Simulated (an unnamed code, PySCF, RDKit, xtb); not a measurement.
**BSiClF+: a search for the lowest isomer**

Task: start from the formula BSiClF+ (charge +1), draw up candidate structures, narrow them down in stages, and characterise the one that lies lowest at 298.15 K.

The funnel: GFN2-xTB relaxations, single points with a density functional, relaxations at PBE-D3(BJ)/def2-SVP, harmonic vibrations, and a last energy at a higher level. All values are calculated.

7 further runs of the same task are left out: 7 set aside as unsound or not needed.

## (1) Candidates

All bonding patterns within simple valence rules are listed by program: one Lewis structure each, at most two rings and one unusual centre or charged pair. O–O, O–halogen and N–halogen bonds and N–N–N chains are not drawn. That gives 5 candidates.

| label | SMILES | spin |
| --- | --- | --- |
| c161 | [B+]=[Si](F)Cl | singlet |
| c544 | F/B=[Si+]\Cl | singlet |
| c577 | F/[Si+]=B\Cl | singlet |
| c582 | F/B=[Si+]/Cl | singlet |
| c698 | F/[Si+]=B/Cl | singlet |

Candidates are built by distance geometry, with a force field where one applies, in up to four conformers (letters a to d). 6 starts with atoms placed at random are added, to find patterns that the rules miss.

## (2) First filter: tight binding

All 11 starts are relaxed the same way. One of them, c698a (enumerated, embedded by distance geometry), in full:

start.xyz reads:

```xyz
4
c698a
B     -0.874486    -0.719288     0.124469
Cl    -2.047253     0.410440     1.113385
F      1.886409    -1.530875    -1.488725
Si     0.717493    -0.651414    -0.610224
```

Run with:

```sh
$ xtb start.xyz --gfn 2 --opt --chrg 1
```

Standard output (excerpt; [...] marks lines left out):

```text
* xtb version 6.7.1
[...]
          :  # basis functions                  28          :
[...]
          :  # electrons                        20          :
[...]
          :  Hamiltonian                  GFN2-xTB          :
[...]
          :  net charge                          1          :
          :  unpaired electrons                  0          :
[...]
   *** convergence criteria satisfied after 16 iterations ***
[...]
   *** GEOMETRY OPTIMIZATION CONVERGED AFTER 12 ITERATIONS ***
[...]
   *** convergence criteria satisfied after 3 iterations ***
[...]
         ::                     SUMMARY                     ::
         :::::::::::::::::::::::::::::::::::::::::::::::::::::
         :: total energy             -11.794375769931 Eh    ::
         :: gradient norm              0.000314403957 Eh/a0 ::
         :: HOMO-LUMO gap              1.346518276587 eV    ::
         ::.................................................::
         :: SCC energy               -11.843480460288 Eh    ::
         :: -> isotropic ES            0.131675292767 Eh    ::
         :: -> anisotropic ES         -0.006117250750 Eh    ::
         :: -> anisotropic XC         -0.014052169640 Eh    ::
         :: -> dispersion             -0.002194220245 Eh    ::
         :: repulsion energy           0.049104690357 Eh    ::
         :: add. restraining           0.000000000000 Eh    ::
         :: total charge               1.000000000000 e     ::
         :::::::::::::::::::::::::::::::::::::::::::::::::::::
[...]
        10        2.0000           -0.5902112             -16.0605 (HOMO)
        11                         -0.5407276             -14.7139 (LUMO)
[...]
     #   Z          covCN         q      C6AA      α(0)
     1   5 B        1.770     0.254    36.555    12.739
     2  17 Cl       0.836     0.226    92.594    14.721
     3   9 F        0.705    -0.095    10.215     3.774
     4  14 Si       1.662     0.614   175.489    28.168
[...]
     #   Z sym  total        # sym  WBO       # sym  WBO       # sym  WBO
 ---------------------------------------------------------------------------
     1   5 B    3.146 --     2 Cl   1.802     4 Si   1.268
     2  17 Cl   1.937 --     1 B    1.802     4 Si   0.124
     3   9 F    1.467 --     4 Si   1.380
     4  14 Si   2.773 --     3 F    1.380     1 B    1.268     2 Cl   0.124
 ---------------------------------------------------------------------------
[...]
molecular dipole:
                 x           y           z       tot (Debye)
 q only:       -0.490      -0.428       0.033
   full:       -1.052      -0.062       0.435       2.897
molecular quadrupole (traceless):
[...]
          | TOTAL ENERGY              -11.794375769931 Eh   |
          | GRADIENT NORM               0.000314403957 Eh/α |
          | HOMO-LUMO GAP               1.346518276587 eV   |
           -------------------------------------------------
[...]
```

## (3) What the search left

9 of the 11 relaxations converged; 3 ended on a minimum already found. 6 distinct structures remain:

```csv
label,start,SMILES after,spin,energy (kcal/mol),note
c698a,drawn and random,F/[Si+]=B/Cl,singlet,0.0,
c582a,drawn and random,F/B=[Si+]/Cl,singlet,0.7,
c904,random,[B][F].[Si][Cl] ‡,singlet,31.7,fell apart
c805,random,[F][B][Cl].[Si] ‡,singlet,40.3,fell apart
c161a,drawn,[B+]=[Si](F)Cl,singlet,54.1,
c183,random,[F].[Si][B][Cl] ‡,singlet,85.6,loosely bound
```

‡ marks the bonded skeleton alone, with all bonds drawn single: no Lewis structure was assigned that passes a check against the bond lengths.

## (4) Single points on the low minima

A choice of the minima (the low ones first, few conformers of a pattern, up to a cap) and the lowest that fell apart get a single point at r2SCAN-D4/def2-SVP on the tight-binding geometry, and one at HF/STO-3G for comparison. The lowest singlets are also tried as triplets at the same geometry (label ending in t). The first, c698a:

input.yaml reads:

```yaml
crystal:
  periodic: [false, false, false]
  atoms:
    - {symbol: B, position_ang: [-0.868028, -0.648469, 0.150995]}
    - {symbol: Cl, position_ang: [-1.918205, 0.190202, 0.959552]}
    - {symbol: F, position_ang: [1.580214, -1.613465, -1.371933]}
    - {symbol: Si, position_ang: [0.888181, -0.419405, -0.599709]}
basis:
  gaussian:
    orbitals: def2-SVP
total_charge: 1
hamiltonian:
  xc: {name: r2SCAN}
  dispersion: d4
scf:
  lower_state_search: off
output:
  orbitals: {seedname: orbitals}
```

Run with:

```sh
$ dft run input.yaml --threads 1 --pin off --max-ram 2610MiB --events-out events.jsonl --progress --plain --runs-dir runs
```

Standard output (excerpt; [...] marks lines left out):

```text
Warning: RAYON_NUM_THREADS=1 ignored (pool sized by the plan → 1); use --threads N
Functional definition: r2SCAN
  name "r2SCAN"
[...]
693 factors; their error is unknown
[...]
mean field -23771.93072594 eV, -873.6023409848 hartree, gradient 9.9e-6 eV, S^2 0.000000; 0 other end points of the search recorded, 0 dependent functions left out
reference -23771.93073368 eV, -873.6023412695 hartree; 22, 22 occupied and 42, 42 virtual orbitals, 693 factors
Total energy: -23771.95098494 eV, -873.6030854894 hartree
Checks for a lower state left out: stability, starts, cluster_reference, orbital_swaps, neighbouring_geometries, increment
```

Wall time 2.4 s (1 thread of Intel Xeon Platinum 8259CL at 2.50GHz (Skylake/Cascade Lake), shared host).

Relative energies in kcal/mol, each column from its lowest structure that stays in one piece:

```csv
label,SMILES,spin,GFN2-xTB,HF/STO-3G,r2SCAN-D4/def2-SVP
c582at,F/B=[Si+]/Cl,triplet,–,–,0.0
c698a,F/[Si+]=B/Cl,singlet,0.0,26.5,1.3
c582a,F/B=[Si+]/Cl,singlet,0.7,0.0,3.6
c904,[B][F].[Si][Cl] ‡,singlet,31.7,5.4,5.3
c698at,F/[Si+]=B/Cl,triplet,–,–,8.7
c161at,[B+]=[Si](F)Cl,triplet,–,–,38.2
c161a,[B+]=[Si](F)Cl,singlet,54.1,83.0,59.3
c183,[F].[Si][B][Cl] ‡,singlet,85.6,203.4,119.3
```

‡ marks the bonded skeleton alone, with all bonds drawn single: no Lewis structure was assigned that passes a check against the bond lengths.

## (5) Refinement at PBE-D3(BJ)/def2-SVP

4 candidates are relaxed at PBE-D3(BJ)/def2-SVP (chosen among the lowest in one piece, with other spins of them). The first, c582at:

input.yaml reads:

```yaml
crystal:
  periodic: [false, false, false]
  atoms:
    - {symbol: B, position_ang: [0.775456, -1.261940, -0.578428]}
    - {symbol: Cl, position_ang: [-1.989512, 0.166170, 1.296647]}
    - {symbol: F, position_ang: [1.581853, -1.256059, -1.545214]}
    - {symbol: Si, position_ang: [-0.636340, -0.094789, -0.056718]}
basis:
  gaussian:
    orbitals: def2-SVP
total_charge: 1
magnetization:
  spin_polarized: true
  initial_magnetization: 2
hamiltonian:
  xc: {name: PBE}
  dispersion: d3bj
relax:
  f_tol: 0.003
```

Run with:

```sh
$ dft run input.yaml --threads 1 --pin off --max-ram 2610MiB --events-out events.jsonl --progress --plain --runs-dir runs
```

Standard output (excerpt; [...] marks lines left out):

```text
Warning: RAYON_NUM_THREADS=1 ignored (pool sized by the plan → 1); use --threads N
[...]
Functional definition: PBE
  name "PBE"
[...]
693 factors; their error is unknown
[...]
mean field -23762.38649443 eV, -873.2515969464 hartree, gradient 4.1e-5 eV, S^2 2.008910; 0 other end points of the search recorded, 0 dependent functions left out
[...]
reference -23762.38652472 eV, -873.2515980592 hartree; 23, 21 occupied and 41, 43 virtual orbitals, 693 factors
relax step   1: F+E_penalty+E_count = -23762.47936367 eV  Δ(F+E_penalty+E_count) = +0.000e0 eV  max|allowed force component| = 1.294e0 eV/Å  Δτ_max = 0.0000 Å  (30 SCF iters, accepted)
[...]
relax step   3: F+E_penalty+E_count = -23762.67008641 eV  Δ(F+E_penalty+E_count) = -2.833e-2 eV  max|allowed force component| = 1.886e0 eV/Å  Δτ_max = 0.1953 Å  (35 SCF iters, accepted)
[...]
relax step   9: F+E_penalty+E_count = -23762.81435188 eV  Δ(F+E_penalty+E_count) = -6.466e-6 eV  max|allowed force component| = 8.718e-4 eV/Å  Δτ_max = 0.0022 Å  (22 SCF iters, accepted)
693 factors; their error is unknown
mean field -23762.72024302 eV, -873.2638619806 hartree, gradient 6.2e-5 eV, S^2 2.005439; 1 other end points of the search recorded, 0 dependent functions left out
[...]
reference -23762.72027279 eV, -873.2638630748 hartree; 23, 21 occupied and 41, 43 virtual orbitals, 693 factors
Total energy: -23762.81438165 eV, -873.2673215116 hartree
Atom 0 at     0.674586    -0.964230    -0.754245 Å, force    -0.000322     0.000289     0.000059 eV/Å
Atom 1 at    -1.829299    -0.134954     1.404880 Å, force     0.000513     0.000199    -0.000806 eV/Å
Atom 2 at     1.634939    -1.584333    -1.282202 Å, force     0.000345    -0.000264    -0.000125 eV/Å
Atom 3 at    -0.748769     0.236899    -0.252146 Å, force    -0.000536    -0.000224     0.000872 eV/Å
Dipole moment:     0.257477     0.087344    -0.393588 e Å
```

Wall time 35 s (1 thread of Intel Xeon Platinum 8259CL at 2.50GHz (Skylake/Cascade Lake), shared host).

Energy change by step (eV): 0.0000, -0.1624, -0.1907, -0.2088, -0.3264, -0.3338, -0.3350, -0.3350, -0.3350.

After the run. Bond lengths: B1–F3 1.259 Å, B1–Si4 1.929 Å, Cl2–Si4 2.013 Å. Angles: F3–B1–Si4 168.1°, B1–Si4–Cl2 119.7°.

## (6) Ranking at PBE-D3(BJ)/def2-SVP

| label | spin | r2SCAN-D4/def2-SVP (kcal/mol) | PBE-D3(BJ)/def2-SVP, relaxed (kcal/mol) | time | note |
| --- | --- | --- | --- | --- | --- |
| c582a | singlet | 3.6 | 0.0 | 46 s | rearranged to [F][B]1[Si][Cl]1 ‡ |
| c698a | singlet | 1.3 | 16.0 | 16 s |  |
| c582at | triplet | 0.0 | 28.1 | 35 s |  |
| c698at | triplet | 8.7 | 36.6 | 27 s |  |

‡ marks the bonded skeleton alone, with all bonds drawn single: no Lewis structure was assigned that passes a check against the bond lengths.

c582a: Bond lengths: B1–Cl2 1.887 Å, B1–F3 1.280 Å, B1–Si4 2.041 Å. Angles: Cl2–B1–F3 122.9°, Cl2–B1–Si4 74.2°, F3–B1–Si4 162.9°.

c698a: Bond lengths: B1–Cl2 1.641 Å, B1–Si4 2.301 Å, F3–Si4 1.627 Å. Angles: Cl2–B1–Si4 175.2°, B1–Si4–F3 90.7°.

c582at: Bond lengths: B1–F3 1.259 Å, B1–Si4 1.929 Å, Cl2–Si4 2.013 Å. Angles: F3–B1–Si4 168.1°, B1–Si4–Cl2 119.7°.

c698at: Bond lengths: B1–Cl2 1.644 Å, B1–Si4 1.931 Å, F3–Si4 1.607 Å. Angles: Cl2–B1–Si4 169.2°, B1–Si4–F3 119.8°.

## (7) Vibrations and thermal terms

The lowest few in one piece go on as finalists (c698at drops out). Harmonic vibrations at PBE-D3(BJ)/def2-SVP test each finalist and give the zero-point energy and the thermal terms. The first, c582a:

input.yaml reads:

```yaml
basis:
  gaussian:
    orbitals: def2-SVP
crystal:
  periodic: [false, false, false]
  atoms:
    - {symbol: B, position_ang: [0.302436, -0.777110, -0.496945]}
    - {symbol: Cl, position_ang: [-0.862076, -0.870606, 0.985106]}
    - {symbol: F, position_ang: [1.215057, -1.645785, -0.720241]}
    - {symbol: Si, position_ang: [-0.923959, 0.846882, -0.651633]}
total_charge: 1
magnetization:
  spin_polarized: false
  initial_magnetization: 0
hamiltonian:
  xc: {name: PBE}
  dispersion: d3bj
scf:
  lower_state_search: off
phonons: {}
```

Run with:

```sh
$ dft run input.yaml --threads 1 --pin off --max-ram 2610MiB --events-out events.jsonl --progress --plain --runs-dir runs
```

Standard output (excerpt; [...] marks lines left out):

```text
Warning: RAYON_NUM_THREADS=1 ignored (pool sized by the plan → 1); use --threads N
[... 2 set-up lines as earlier in the session ...]
[...]
693 factors; their error is unknown
[...]
mean field -23763.93771914 eV, -873.3086034030 hartree, gradient 1.3e-6 eV, S^2 0.000000; 0 other end points of the search recorded, 0 dependent functions left out
[...]
reference -23763.93774680 eV, -873.3086044193 hartree; 22, 22 occupied and 42, 42 virtual orbitals, 693 factors
[...]
693 factors; their error is unknown
mean field -23763.93761785 eV, -873.3085996805 hartree, gradient 1.4e-6 eV, S^2 0.000000; 0 other end points of the search recorded, 0 dependent functions left out
[...]
reference -23763.93764551 eV, -873.3086006969 hartree; 22, 22 occupied and 42, 42 virtual orbitals, 693 factors
[...]
693 factors; their error is unknown
[...]
693 factors; their error is unknown
[...]
mean field -23763.93771367 eV, -873.3086032019 hartree, gradient 1.7e-6 eV, S^2 0.000000; 0 other end points of the search recorded, 0 dependent functions left out
[...]
reference -23763.93774133 eV, -873.3086042182 hartree; 22, 22 occupied and 42, 42 virtual orbitals, 693 factors
Total energy: -23764.03252666 eV, -873.3120875150 hartree
Atom 0 at     0.302436    -0.777110    -0.496945 Å, force     0.000341    -0.000023    -0.000321 eV/Å
Atom 1 at    -0.862076    -0.870606     0.985106 Å, force    -0.000341    -0.000013     0.000413 eV/Å
Atom 2 at     1.215057    -1.645785    -0.720241 Å, force     0.000085    -0.000070    -0.000067 eV/Å
Atom 3 at    -0.923959     0.846882    -0.651633 Å, force    -0.000084     0.000106    -0.000025 eV/Å
Dipole moment:    -0.209542     0.560499    -0.308321 e Å
Vibrations: 230.84 283.32 302.82 496.35 589.78 1498.99 cm⁻¹, zero-point energy 0.210903 eV
Checks for a lower state left out: stability, starts, cluster_reference, orbital_swaps, neighbouring_geometries, increment
```

It took 22 s on 1 thread of Intel Xeon Platinum 8259CL at 2.50GHz (Skylake/Cascade Lake), shared host.

## (8) Thermal terms of the finalists

At 298.15 K and 1 atm, ideal gas, rigid rotor and harmonic oscillator:

```csv
label,SMILES,spin,point group,lowest mode (cm⁻¹),zero-point (kcal/mol),G − E (kcal/mol)
c582a,[F][B]1[Si][Cl]1 ‡,singlet,Cs,231,4.9,-13.0
c698a,[F][Si][B][Cl] ‡,singlet,Cs,50,3.9,-15.2
c582at,F/B=[Si+]/Cl,triplet,Cs,79,4.8,-14.2
```

‡ marks the bonded skeleton alone, with all bonds drawn single: no Lewis structure was assigned that passes a check against the bond lengths.

## (9) Energies at the top level

Each finalist gets a single point at CCSD(T)/def2-TZVPP.

c582a, CCSD(T)/def2-TZVPP:

input.yaml reads:

```yaml
crystal:
  periodic: [false, false, false]
  atoms:
    - symbol: B
      position_ang: [0.302436, -0.777110, -0.496945]
    - symbol: Cl
      position_ang: [-0.862076, -0.870606, 0.985106]
    - symbol: F
      position_ang: [1.215057, -1.645785, -0.720241]
    - symbol: Si
      position_ang: [-0.923959, 0.846882, -0.651633]
basis:
  gaussian:
    orbitals: def2-TZVPP
total_charge: 1
magnetization:
  spin_polarized: false
  initial_magnetization: 0
correlation:
  method: ccsd_t
  frozen_orbitals: {F: 1, B: 1, Cl: 5, Si: 5}
```

Run with:

```sh
$ dft run input.yaml --threads 1 --pin off --max-ram 2610MiB --events-out events.jsonl --progress --plain --runs-dir runs
```

Standard output (excerpt; [...] marks lines left out):

```text
Warning: RAYON_NUM_THREADS=1 ignored (pool sized by the plan → 1); use --threads N
Functional definition: HF
  name "HF"
[...]
912 factors; integrals over basis functions are off by at most 1.1e-3 eV
[...]
mean field -23738.42992096 eV, -872.3712091096 hartree, gradient 1.6e-6 eV, S^2 0.000000; 1 other end points of the search recorded, 0 dependent functions left out; unrestricted orbitals would lower it
[...]
12 core orbitals not correlated: weight in the atoms' cores, before any rotation towards them, 1.000 or more for the frozen orbitals, at most 0.000 for the correlated occupied ones
reference -23738.42992096 eV, -872.3712091096 hartree; 10, 10 occupied and 124, 124 virtual orbitals, 912 factors
second order -16.29166125 eV of doubles, -0.00000000 eV of singles
cycle   1  -16.57838900 eV  change   -2.9e-1 eV  update   1.1e-1
[...]
cycle  11  -17.12945432 eV  change    2.3e-5 eV  update   1.3e-5
perturbative correction -0.74708606 eV, -0.0274549064 hartree
Total energy: -23756.30646135 eV, -873.0281598516 hartree
```

Wall time 33 s (1 thread of Intel Xeon Platinum 8259CL at 2.50GHz (Skylake/Cascade Lake), shared host); peak memory 0.85 GiB.

## (10) c698a at CCSD(T)/def2-TZVPP

input.yaml reads:

```yaml
basis:
  gaussian:
    orbitals: def2-TZVPP
crystal:
  periodic: [false, false, false]
  atoms:
    - {symbol: B, position_ang: [-0.710899, -0.282717, 0.211004]}
    - {symbol: Cl, position_ang: [-2.175257, -0.179602, 0.945149]}
    - {symbol: F, position_ang: [1.195323, -1.785554, -1.252596]}
    - {symbol: Si, position_ang: [1.372996, -0.243263, -0.764651]}
total_charge: 1
correlation:
  method: ccsd_t
  frozen_orbitals: {F: 1, B: 1, Cl: 5, Si: 5}
```

Run with:

```sh
$ dft run input.yaml --threads 1 --pin off --max-ram 2610MiB --events-out events.jsonl --progress --plain --runs-dir runs
```

Standard output (excerpt; [...] marks lines left out):

```text
Warning: RAYON_NUM_THREADS=1 ignored (pool sized by the plan → 1); use --threads N
[... 2 set-up lines as earlier in the session ...]
[...]
906 factors; integrals over basis functions are off by at most 8.2e-4 eV
[...]
mean field -23738.33008640 eV, -872.3675402572 hartree, gradient 2.6e-6 eV, S^2 0.000000; 0 other end points of the search recorded, 0 dependent functions left out; unrestricted orbitals would lower it
12 core orbitals not correlated: weight in the atoms' cores, before any rotation towards them, 1.000 or more for the frozen orbitals, at most 0.000 for the correlated occupied ones
reference -23738.33008640 eV, -872.3675402572 hartree; 10, 10 occupied and 124, 124 virtual orbitals, 906 factors
second order -16.05504165 eV of doubles, -0.00000000 eV of singles
cycle   1  -16.38996717 eV  change   -3.3e-1 eV  update   1.2e-1
[...]
cycle  12  -16.98547821 eV  change   -1.2e-5 eV  update   7.3e-6
perturbative correction -0.72020508 eV, -0.0264670483 hartree
Total energy: -23756.03576968 eV, -873.0182121164 hartree
```

It took 26 s on 1 thread of Intel Xeon Platinum 8259CL at 2.50GHz (Skylake/Cascade Lake), shared host; peak memory 0.85 GiB.

For c582a, c698a the log finds that unrestricted Hartree-Fock orbitals lie lower, a sign to watch the closed-shell reference there.

## (11) Free energies and the winner

Energies in kcal/mol from c582a; G adds the thermal terms to the CCSD(T)/def2-TZVPP energy.

```
 label              SMILES     spin  PBE-D3(BJ)/def2-SVP  HF/def2-TZVPP  MP2/def2-TZVPP  CCSD(T)/def2-TZVPP     G  share at equilibrium     T1
 c582a  [F][B]1[Si][Cl]1 ‡  singlet                  0.0            0.0             0.0                 0.0   0.0                99.9 %  0.017
 c698a    [F][Si][B][Cl] ‡  singlet                 16.0            2.3             7.8                 6.2   4.0                 0.1 %  0.018
c582at        F/B=[Si+]/Cl  triplet                 28.1            9.3            28.3                29.5  28.4               < 0.1 %  0.021
```

‡ marks the bonded skeleton alone, with all bonds drawn single: no Lewis structure was assigned that passes a check against the bond lengths.

Lowest found: c582a, `[F][B]1[Si][Cl]1` ‡, a singlet of point group Cs. Bond lengths: B1–Cl2 1.887 Å, B1–F3 1.280 Å, B1–Si4 2.041 Å. Angles: Cl2–B1–F3 122.9°, Cl2–B1–Si4 74.2°, F3–B1–Si4 162.9°.

```xyz
4

B     0.3024   -0.7771   -0.4969
Cl   -0.8621   -0.8706    0.9851
F     1.2151   -1.6458   -0.7202
Si   -0.9240    0.8469   -0.6516
```

‡ marks the bonded skeleton alone, with all bonds drawn single: no Lewis structure was assigned that passes a check against the bond lengths.

## (12) Density, orbitals and dipole (PBE0/def2-TZVPD)

input.yaml reads:

```yaml
crystal:
  periodic: [false, false, false]
  atoms:
    - {symbol: B, position_ang: [0.302436, -0.777110, -0.496945]}
    - {symbol: Cl, position_ang: [-0.862076, -0.870606, 0.985106]}
    - {symbol: F, position_ang: [1.215057, -1.645785, -0.720241]}
    - {symbol: Si, position_ang: [-0.923959, 0.846882, -0.651633]}
basis:
  gaussian:
    orbitals: def2-TZVPD
output:
  forces: true
  orbitals: {seedname: orbitals}
hamiltonian:
  xc: {name: PBE0}
total_charge: 1
```

Run with:

```sh
$ dft run input.yaml --threads 1 --pin off --max-ram 2610MiB --events-out events.jsonl --progress --plain --runs-dir runs
```

Standard output (excerpt; [...] marks lines left out):

```text
Warning: RAYON_NUM_THREADS=1 ignored (pool sized by the plan → 1); use --threads N
Functional definition: PBE0
  name "PBE0"
[...]
966 factors; their error is unknown
[...]
mean field -23776.66383637 eV, -873.7762795850 hartree, gradient 3.8e-5 eV, S^2 0.000000; 0 other end points of the search recorded, 0 dependent functions left out
[...]
reference -23776.66387411 eV, -873.7762809717 hartree; 22, 22 occupied and 144, 144 virtual orbitals, 966 factors
Total energy: -23776.66387411 eV, -873.7762809717 hartree
Atom 0 at     0.302436    -0.777110    -0.496945 Å, force     0.229876    -0.387292     0.111641 eV/Å
Atom 1 at    -0.862076    -0.870606     0.985106 Å, force     0.176983     0.296460    -0.506361 eV/Å
Atom 2 at     1.215057    -1.645785    -0.720241 Å, force    -0.537295     0.522969     0.119923 eV/Å
Atom 3 at    -0.923959     0.846882    -0.651633 Å, force     0.130436    -0.432137     0.274797 eV/Å
Dipole moment:    -0.263093     0.613619    -0.297357 e Å
```

Wall time 11 s (1 thread of Intel Xeon Platinum 8259CL at 2.50GHz (Skylake/Cascade Lake), shared host).

[end of part 1 of 2]
